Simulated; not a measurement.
# ZrRu: the cost of one run

Program: an electronic-structure code. Level of theory: DFT PBE, scalar-relativistic, plane waves, PAW. These are calculated values, not measurements.

1 further run of the same task is left out (set aside as unsound or not needed).

**1. The starting structure**

It takes space group Pm-3m (No. 221, cubic). Conventional cell: a = 3.305 Å, b = 3.305 Å, c = 3.305 Å, α = 90.00°, β = 90.00°, γ = 90.00°. Zr (site symmetry m-3m) is surrounded by 8 Ir at 2.86 Å. Ir (site symmetry m-3m) is surrounded by 8 Zr at 2.86 Å.

As a file:

```cif
data_structure
_symmetry_space_group_name_H-M 'Pm-3m'
_symmetry_Int_Tables_number 221
_cell_length_a 3.3045
_cell_length_b 3.3045
_cell_length_c 3.3045
_cell_angle_alpha 90.000
_cell_angle_beta 90.000
_cell_angle_gamma 90.000
_cell_volume 36.08
loop_
_atom_site_label
_atom_site_type_symbol
_atom_site_symmetry_multiplicity
_atom_site_Wyckoff_symbol
_atom_site_fract_x
_atom_site_fract_y
_atom_site_fract_z
_atom_site_occupancy
Zr1 Zr 1 b 0.50000 0.50000 0.50000 1
Ir1 Ir 1 a 0.00000 0.00000 0.00000 1
```

This cell was relaxed beforehand with the same method: volume 18.04 Å³/atom, gap on the mesh none (metal).

**2. Ir → Ru: the starting cell**

The start of ZrRu: fractional positions of relaxed ZrIr, cell scaled by 1.011, a guess from tabulated radii.

**3. A first look at the start (ZrRu)**

Contents of input.yaml:

```yaml
crystal:
  lattice:
    - [3.3405686187, 0.0, 0.0]
    - [0.0, 3.3405686187, 0.0]
    - [0.0, 0.0, 3.3405686187]
  atoms:
    - { symbol: Zr, position: [0.5, 0.5, 0.5] }
    - { symbol: Ru, position: [0.0, 0.0, 0.0] }
basis:
  ecutwfc: 420
kpoints:
  mp_grid: { grid: [6, 6, 6] }
hamiltonian:
  xc: pbe
scf:
  occupations: { method: gaussian, width: 0.1 }
output:
  forces: true
  stress: true
  eigenvalues: true
```

What time and memory should one allow on 1 thread of an Arm CPU, shared host?

About 1 s, with a peak of 0.28 GiB.
